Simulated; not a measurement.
# CmSi2: the cost of one run

Computed with an electronic-structure code (DFT PBE+U (U_eff = 2 eV on Cm 5f), scalar-relativistic, plane waves, PAW, unless a step's input says otherwise).

3 further runs of the same task are left out: 3 that didn't finish.

### Step 1. Starting point

Symmetry: I4_1/amd, No. 141, tetragonal system. Conventional cell: a = 4.060 Å, b = 4.060 Å, c = 14.117 Å, α = 90.00°, β = 90.00°, γ = 90.00°. Cm (site symmetry -4m2) has 12 Si at 3.10 to 3.11 Å as nearest neighbours. Si (site symmetry 2mm) is surrounded by 3 Si at 2.34 to 2.36 Å and 6 Cm at 3.10 to 3.11 Å.

As a file:

```
Cm Si
1.0
    -2.03007    2.03007    7.05851
     2.03007   -2.03007    7.05851
     2.03007    2.03007   -7.05851
Cm Si
2 4
Direct
  0.00000 0.00000 0.00000
  0.75000 0.25000 0.50000
  0.41650 0.41650 0.00000
  0.16650 0.66650 0.50000
  0.33350 0.83350 0.50000
  0.58350 0.58350 0.00000
```

The moments start at Cm 7.00 μB.

### Step 2. A coarse mesh, to find the state of the open shells

input.yaml reads:

```yaml
crystal:
  lattice:
    - [-2.0300732122, 2.0300732122, 7.0585143727]
    - [2.0300732122, -2.0300732122, 7.0585143727]
    - [2.0300732122, 2.0300732122, -7.0585143727]
  atoms:
    - { symbol: Cm, position: [0.0, 0.0, 0.0], spin: 7.0 }
    - { symbol: Cm, position: [0.75, 0.25, 0.5], spin: 7.0 }
    - { symbol: Si, position: [0.4165, 0.4165, 0.0] }
    - { symbol: Si, position: [0.1665, 0.6665, 0.5] }
    - { symbol: Si, position: [0.3335, 0.8335, 0.5] }
    - { symbol: Si, position: [0.5835, 0.5835, 0.0] }
basis:
  ecutwfc: 420
  ecutrho_ratio: 4
kpoints:
  mp_grid: { grid: [5, 5, 5] }
hamiltonian:
  xc: pbe
  hubbard: { sites: [{ species: Cm, l: f, u_eff: 2.0 }] }
scf:
  occupations: { method: gaussian, width: 0.05 }
output:
  forces: true
  stress: true
  eigenvalues: true
  populations: true
  hubbard: { sites: [{ species: Cm, l: f }] }
magnetization:
  spin_polarized: true
```

On the command line:

```console
dft run input.yaml --threads 4 --pin off --max-ram 8192MiB --backend cpu --events-out ev --progress --plain --runs-dir out
```

What time and memory should one allow on 4 threads of Intel Xeon 6975P-C (Granite Rapids), shared host?

About 5.4 s, with a peak of 0.67 GiB.
